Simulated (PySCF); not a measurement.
**How the numerical set-up moves the result for LiSe**

Aim: see how much the energy and properties of LiSe depend on the numerical set-up.

Method: method and basis as typed in the scripts; program: PySCF 2.14.0.

2 further runs of the same task are left out: 2 that didn't finish.

## 1. Where the work starts

LiSe: 2 atoms, charge 0, spin multiplicity 2.

Bond lengths: Li1–Se2 2.232 Å.

## 2. Base script

input.py

```python
from pyscf import gto, scf

mol = gto.M(
    atom='Li 0 0 0; Se 0 0 2.232',
    basis='sto-3g',
    charge=0,
    spin=1,
    verbose=4,
)
mf = scf.UHF(mol)
mf = mf.density_fit(auxbasis='def2-universal-jkfit')
mf.kernel()
mf.dip_moment()
print('orbital energies (hartree):', [e[max(0, n-3):n+3].round(4) for e, n in zip(mf.mo_energy, mol.nelec)])
```

Run with:

```bash
OMP_NUM_THREADS=1 python input.py
```

The log of this run is left out.

It gives: E(SCF) = -2380.922641 Eh, 11 cycles, ⟨S²⟩ = 0.764, μ = 4.23 D.

The bond length is a typed value, not an optimised one.

## 3. Jorge-dzp-dkh (X2C on)

Edit 1 changes basis set: sto-3g → jorge-dzp-dkh; spin-free X2C: off → on.

input.py: that of step 2 with these lines changed.

```diff
@@ -4,3 +4,3 @@
     atom='Li 0 0 0; Se 0 0 2.232',
-    basis='sto-3g',
+    basis='jorge-dzp-dkh',
     charge=0,
@@ -10,2 +10,3 @@
 mf = scf.UHF(mol)
+mf = mf.sfx2c1e()
 mf = mf.density_fit(auxbasis='def2-universal-jkfit')
```

Run with:

```bash
OMP_NUM_THREADS=1 python input.py
```

The log of the run:

```text
PySCF version 2.14.0

[INPUT] verbose = 4
[INPUT] num. atoms = 2
[INPUT] num. electrons = 37
[INPUT] charge = 0
[INPUT] spin (= nelec alpha-beta = 2S) = 1
[INPUT] symmetry False subgroup None
[INPUT] Mole.unit = angstrom
[INPUT] Symbol           X                Y                Z      unit          X                Y                Z       unit  Magmom
[INPUT]  1 Li     0.000000000000   0.000000000000   0.000000000000 AA    0.000000000000   0.000000000000   0.000000000000 Bohr   0.0
[INPUT]  2 Se     0.000000000000   0.000000000000   2.232000000000 AA    0.000000000000   0.000000000000   4.217868710029 Bohr   0.0

nuclear repulsion = 24.1828295312903
number of shells = 24
number of NR pGTOs = 112
number of NR cGTOs = 58
basis = jorge-dzp-dkh
ecp = {}

******** <class 'pyscf.df.df_jk.DFsfX2C1eUHF'> ********
method = DFsfX2C1eUHF
initial guess = minao
damping factor = 0
level_shift factor = 0
DIIS = <class 'pyscf.scf.diis.CDIIS'>
diis_start_cycle = 1
diis_space = 8
diis_damp = 0
SCF conv_tol = 1e-09
SCF conv_tol_grad = None
SCF max_cycles = 50
direct_scf = False
number electrons alpha = 19  beta = 18

******** <class 'pyscf.x2c.sfx2c1e.SpinFreeX2CHelper'> ********
approx = 1e
xuncontract = 1
Set gradient conv threshold to 3.16228e-05
******** <class 'pyscf.df.df.DF'> ********
auxbasis = def2-universal-jkfit
init E= -2435.18587171294
[... the frontier-level lines of each cycle are left out ...]

cycle= 1 E= -2435.43260502112  delta_E= -0.247  |g|= 0.13  |ddm|= 0.945
cycle= 2 E= -2435.44415627987  delta_E= -0.0116  |g|= 0.0701  |ddm|= 0.384
cycle= 3 E= -2435.44525200952  delta_E= -0.0011  |g|= 0.016  |ddm|= 0.0652
cycle= 4 E= -2435.44544320052  delta_E= -0.000191  |g|= 0.00472  |ddm|= 0.0248
cycle= 5 E= -2435.44550873066  delta_E= -6.55e-05  |g|= 0.00204  |ddm|= 0.0158
cycle= 6 E= -2435.44552674799  delta_E= -1.8e-05  |g|= 0.00082  |ddm|= 0.0103
cycle= 7 E= -2435.44552960933  delta_E= -2.86e-06  |g|= 0.000326  |ddm|= 0.00475
cycle= 8 E= -2435.44553008609  delta_E= -4.77e-07  |g|= 0.000128  |ddm|= 0.00192
cycle= 9 E= -2435.44553016191  delta_E= -7.58e-08  |g|= 3.73e-05  |ddm|= 0.000864
cycle= 10 E= -2435.44553016764  delta_E= -5.74e-09  |g|= 1.05e-05  |ddm|= 0.000262
cycle= 11 E= -2435.44553016806  delta_E= -4.11e-10  |g|= 3.42e-06  |ddm|= 6.33e-05
Extra cycle  E= -2435.44553016809  delta_E= -3.37e-11  |g|= 2.01e-06  |ddm|= 1.04e-05
converged SCF energy = -2435.44553016809  <S^2> = 0.75348054  2S+1 = 2.0034775
Dipole moment(X, Y, Z, Debye):  0.00000,  0.00000, -7.19373
orbital energies (hartree): [array([-0.3521, -0.3301, -0.3032, -0.0094,  0.0391,  0.0443]), array([-0.746 , -0.3054, -0.2761, -0.009 ,  0.0125,  0.0452])]
```

It took 1.1 s on 1 thread of Arm Neoverse V2, shared host.

This run: E(SCF) = -2435.445530 Eh, 11 cycles, ⟨S²⟩ = 0.753, μ = 7.19 D.

## 4. 3-21g

Edit 2 changes basis set: sto-3g → 3-21g.

input.py: that of step 2 with these lines changed.

```diff
@@ -4,3 +4,3 @@
     atom='Li 0 0 0; Se 0 0 2.232',
-    basis='sto-3g',
+    basis='3-21g',
     charge=0,
```

Run with:

```bash
OMP_NUM_THREADS=1 python input.py
```

The log of the run:

```text
PySCF version 2.14.0

[INPUT] verbose = 4
[INPUT] num. atoms = 2
[INPUT] num. electrons = 37
[INPUT] charge = 0
[INPUT] spin (= nelec alpha-beta = 2S) = 1
[INPUT] symmetry False subgroup None
[INPUT] Mole.unit = angstrom
[INPUT] Symbol           X                Y                Z      unit          X                Y                Z       unit  Magmom
[INPUT]  1 Li     0.000000000000   0.000000000000   0.000000000000 AA    0.000000000000   0.000000000000   0.000000000000 Bohr   0.0
[INPUT]  2 Se     0.000000000000   0.000000000000   2.232000000000 AA    0.000000000000   0.000000000000   4.217868710029 Bohr   0.0

nuclear repulsion = 24.1828295312903
number of shells = 15
number of NR pGTOs = 69
number of NR cGTOs = 31
basis = 3-21g
ecp = {}

******** <class 'pyscf.df.df_jk.DFUHF'> ********
method = DFUHF
initial guess = minao
damping factor = 0
level_shift factor = 0
DIIS = <class 'pyscf.scf.diis.CDIIS'>
diis_start_cycle = 1
diis_space = 8
diis_damp = 0
SCF conv_tol = 1e-09
SCF conv_tol_grad = None
SCF max_cycles = 50
direct_scf = False
number electrons alpha = 19  beta = 18
Set gradient conv threshold to 3.16228e-05
******** <class 'pyscf.df.df.DF'> ********
auxbasis = def2-universal-jkfit
init E= -2393.27961063721
[... the frontier-level lines of each cycle are left out ...]

cycle= 1 E= -2395.89234745861  delta_E= -2.61  |g|= 0.153  |ddm|= 0.884
cycle= 2 E= -2395.91251621937  delta_E= -0.0202  |g|= 0.0344  |ddm|= 0.364
cycle= 3 E= -2395.91358166206  delta_E= -0.00107  |g|= 0.0068  |ddm|= 0.0633
cycle= 4 E= -2395.91375427275  delta_E= -0.000173  |g|= 0.00253  |ddm|= 0.0248
cycle= 5 E= -2395.91378561411  delta_E= -3.13e-05  |g|= 0.000813  |ddm|= 0.0125
cycle= 6 E= -2395.91378862995  delta_E= -3.02e-06  |g|= 0.000309  |ddm|= 0.00427
cycle= 7 E= -2395.91378912253  delta_E= -4.93e-07  |g|= 9.46e-05  |ddm|= 0.00173
cycle= 8 E= -2395.91378916783  delta_E= -4.53e-08  |g|= 2.48e-05  |ddm|= 0.0006
cycle= 9 E= -2395.91378917064  delta_E= -2.81e-09  |g|= 7.51e-06  |ddm|= 0.000145
cycle= 10 E= -2395.9137891709  delta_E= -2.59e-10  |g|= 1.96e-06  |ddm|= 4.35e-05
Extra cycle  E= -2395.91378917091  delta_E= -8.64e-12  |g|= 1.09e-06  |ddm|= 5.36e-06
converged SCF energy = -2395.91378917091  <S^2> = 0.75360271  2S+1 = 2.0035995
Dipole moment(X, Y, Z, Debye):  0.00000,  0.00000, -7.04085
orbital energies (hartree): [array([-0.3455, -0.3249, -0.2976, -0.006 ,  0.0515,  0.0584]), array([-0.7147, -0.2988, -0.2679, -0.0056,  0.0149,  0.0597])]
```

Run time: 0.62 s. Hardware: 1 thread of Arm Neoverse V2, shared host.

Result: E(SCF) = -2395.913789 Eh, 10 cycles, ⟨S²⟩ = 0.754, μ = 7.04 D.

## 5. Cc-pvdz

Edit 3 changes basis set: sto-3g → cc-pvdz.

input.py: that of step 2 with these lines changed.

```diff
@@ -4,3 +4,3 @@
     atom='Li 0 0 0; Se 0 0 2.232',
-    basis='sto-3g',
+    basis='cc-pvdz',
     charge=0,
```

Run with:

```bash
OMP_NUM_THREADS=1 python input.py
```

The log of the run:

```text
PySCF version 2.14.0

[INPUT] verbose = 4
[INPUT] num. atoms = 2
[INPUT] num. electrons = 37
[INPUT] charge = 0
[INPUT] spin (= nelec alpha-beta = 2S) = 1
[INPUT] symmetry False subgroup None
[INPUT] Mole.unit = angstrom
[INPUT] Symbol           X                Y                Z      unit          X                Y                Z       unit  Magmom
[INPUT]  1 Li     0.000000000000   0.000000000000   0.000000000000 AA    0.000000000000   0.000000000000   0.000000000000 Bohr   0.0
[INPUT]  2 Se     0.000000000000   0.000000000000   2.232000000000 AA    0.000000000000   0.000000000000   4.217868710029 Bohr   0.0

nuclear repulsion = 24.1828295312903
number of shells = 11
number of NR pGTOs = 103
number of NR cGTOs = 41
basis = cc-pvdz
ecp = {}

******** <class 'pyscf.df.df_jk.DFUHF'> ********
method = DFUHF
initial guess = minao
damping factor = 0
level_shift factor = 0
DIIS = <class 'pyscf.scf.diis.CDIIS'>
diis_start_cycle = 1
diis_space = 8
diis_damp = 0
SCF conv_tol = 1e-09
SCF conv_tol_grad = None
SCF max_cycles = 50
direct_scf = False
number electrons alpha = 19  beta = 18
Set gradient conv threshold to 3.16228e-05
******** <class 'pyscf.df.df.DF'> ********
auxbasis = def2-universal-jkfit
init E= -2406.20128037849
[... the frontier-level lines of each cycle are left out ...]

cycle= 1 E= -2407.28160698416  delta_E= -1.08  |g|= 0.12  |ddm|= 0.794
cycle= 2 E= -2407.29459975741  delta_E= -0.013  |g|= 0.0404  |ddm|= 0.265
cycle= 3 E= -2407.29574258791  delta_E= -0.00114  |g|= 0.0109  |ddm|= 0.0516
cycle= 4 E= -2407.29596273307  delta_E= -0.00022  |g|= 0.00286  |ddm|= 0.0234
cycle= 5 E= -2407.29599087843  delta_E= -2.81e-05  |g|= 0.00106  |ddm|= 0.00842
cycle= 6 E= -2407.29599543372  delta_E= -4.56e-06  |g|= 0.000363  |ddm|= 0.00407
cycle= 7 E= -2407.29599592531  delta_E= -4.92e-07  |g|= 0.000152  |ddm|= 0.00131
cycle= 8 E= -2407.29599603213  delta_E= -1.07e-07  |g|= 5.86e-05  |ddm|= 0.000646
cycle= 9 E= -2407.2959960502  delta_E= -1.81e-08  |g|= 1.3e-05  |ddm|= 0.000341
cycle= 10 E= -2407.29599605083  delta_E= -6.35e-10  |g|= 3.42e-06  |ddm|= 6.51e-05
Extra cycle  E= -2407.29599605086  delta_E= -3e-11  |g|= 2.02e-06  |ddm|= 7.52e-06
converged SCF energy = -2407.29599605086  <S^2> = 0.75703483  2S+1 = 2.0070225
Dipole moment(X, Y, Z, Debye): -0.00000, -0.00000, -7.02940
orbital energies (hartree): [array([-0.357 , -0.3295, -0.3   , -0.0069,  0.0446,  0.0507]), array([-0.7267, -0.3095, -0.2782, -0.0065,  0.0165,  0.0514])]
```

It took 0.7 s on 1 thread of Arm Neoverse V2, shared host.

Outcome: E(SCF) = -2407.295996 Eh, 10 cycles, ⟨S²⟩ = 0.757, μ = 7.03 D.

## 6. Density fitting none

Edit 4 changes density fitting: def2-universal-jkfit → none.

input.py: that of step 2 with these lines changed.

```diff
@@ -10,3 +10,2 @@
 mf = scf.UHF(mol)
-mf = mf.density_fit(auxbasis='def2-universal-jkfit')
 mf.kernel()
```

Run with:

```bash
OMP_NUM_THREADS=1 python input.py
```

The log of the run:

```text
PySCF version 2.14.0

[INPUT] verbose = 4
[INPUT] num. atoms = 2
[INPUT] num. electrons = 37
[INPUT] charge = 0
[INPUT] spin (= nelec alpha-beta = 2S) = 1
[INPUT] symmetry False subgroup None
[INPUT] Mole.unit = angstrom
[INPUT] Symbol           X                Y                Z      unit          X                Y                Z       unit  Magmom
[INPUT]  1 Li     0.000000000000   0.000000000000   0.000000000000 AA    0.000000000000   0.000000000000   0.000000000000 Bohr   0.0
[INPUT]  2 Se     0.000000000000   0.000000000000   2.232000000000 AA    0.000000000000   0.000000000000   4.217868710029 Bohr   0.0

nuclear repulsion = 24.1828295312903
number of shells = 11
number of NR pGTOs = 69
number of NR cGTOs = 23
basis = sto-3g
ecp = {}

******** <class 'pyscf.scf.uhf.UHF'> ********
method = UHF
initial guess = minao
damping factor = 0
level_shift factor = 0
DIIS = <class 'pyscf.scf.diis.CDIIS'>
diis_start_cycle = 1
diis_space = 8
diis_damp = 0
SCF conv_tol = 1e-09
SCF conv_tol_grad = None
SCF max_cycles = 50
direct_scf = True
direct_scf_tol = 1e-13
number electrons alpha = 19  beta = 18
Set gradient conv threshold to 3.16228e-05
init E= -2377.24198009182
[... the frontier-level lines of each cycle are left out ...]

cycle= 1 E= -2380.85151924012  delta_E= -3.61  |g|= 0.197  |ddm|= 1.34
cycle= 2 E= -2380.9214734284  delta_E= -0.07  |g|= 0.0198  |ddm|= 0.777
cycle= 3 E= -2380.92221230803  delta_E= -0.000739  |g|= 0.00729  |ddm|= 0.0614
cycle= 4 E= -2380.92240016397  delta_E= -0.000188  |g|= 0.00357  |ddm|= 0.0338
cycle= 5 E= -2380.92248386236  delta_E= -8.37e-05  |g|= 0.00166  |ddm|= 0.0296
cycle= 6 E= -2380.92250612892  delta_E= -2.23e-05  |g|= 0.000753  |ddm|= 0.0174
cycle= 7 E= -2380.92251082634  delta_E= -4.7e-06  |g|= 0.000143  |ddm|= 0.0104
cycle= 8 E= -2380.92251095704  delta_E= -1.31e-07  |g|= 5.13e-05  |ddm|= 0.00143
cycle= 9 E= -2380.92251097294  delta_E= -1.59e-08  |g|= 1.39e-05  |ddm|= 0.000483
cycle= 10 E= -2380.92251097409  delta_E= -1.15e-09  |g|= 5.23e-06  |ddm|= 0.000124
cycle= 11 E= -2380.92251097426  delta_E= -1.68e-10  |g|= 9.4e-07  |ddm|= 5.4e-05
Extra cycle  E= -2380.92251097426  delta_E= -3.64e-12  |g|= 5.38e-07  |ddm|= 3.5e-06
converged SCF energy = -2380.92251097426  <S^2> = 0.76405149  2S+1 = 2.0140025
Dipole moment(X, Y, Z, Debye): -0.00000, -0.00000, -4.23493
orbital energies (hartree): [array([-0.2952, -0.2715, -0.2431,  0.0809,  0.1785,  0.1899]), array([-0.6051, -0.2381, -0.2027,  0.0806,  0.1044,  0.1878])]
```

It took 0.58 s on 1 thread of Arm Neoverse V2, shared host.

This run: E(SCF) = -2380.922511 Eh (+0.0035 eV from the base), 11 cycles, ⟨S²⟩ = 0.764, μ = 4.23 D.

## 7. Side by side

| run | E(SCF) (hartree) | from base (eV) | cycles | gap, α spin (eV) | SCF dipole (D) | functions |
| --- | --- | --- | --- | --- | --- | --- |
| base | -2380.922641 | 0 | 11 | 8.82 | 4.23 | 23 |
| jorge-dzp-dkh (X2C on) | -2435.445530 | not comparable | 11 | 7.99 | 7.19 | 58 |
| 3-21g | -2395.913789 | -407.9299 | 10 | 7.93 | 7.04 | 31 |
| cc-pvdz | -2407.295996 | -717.6555 | 10 | 7.98 | 7.03 | 41 |
| density fitting none | -2380.922511 | +0.0035 | 11 | 8.82 | 4.23 | 23 |

Wall time on 1 thread of Arm Neoverse V2, shared host, start-up included: base 0.59 s; jorge-dzp-dkh (X2C on) 1.1 s; 3-21g 0.62 s; cc-pvdz 0.7 s; density fitting none 0.58 s.

What this shows: Of the runs whose energies can be compared, “cc-pvdz” moves the SCF energy most (-717.656 eV). 3-21g (31 functions) gives an energy 407.93 eV lower than sto-3g (23). cc-pvdz (41 functions) gives an energy 717.66 eV lower than sto-3g (23).
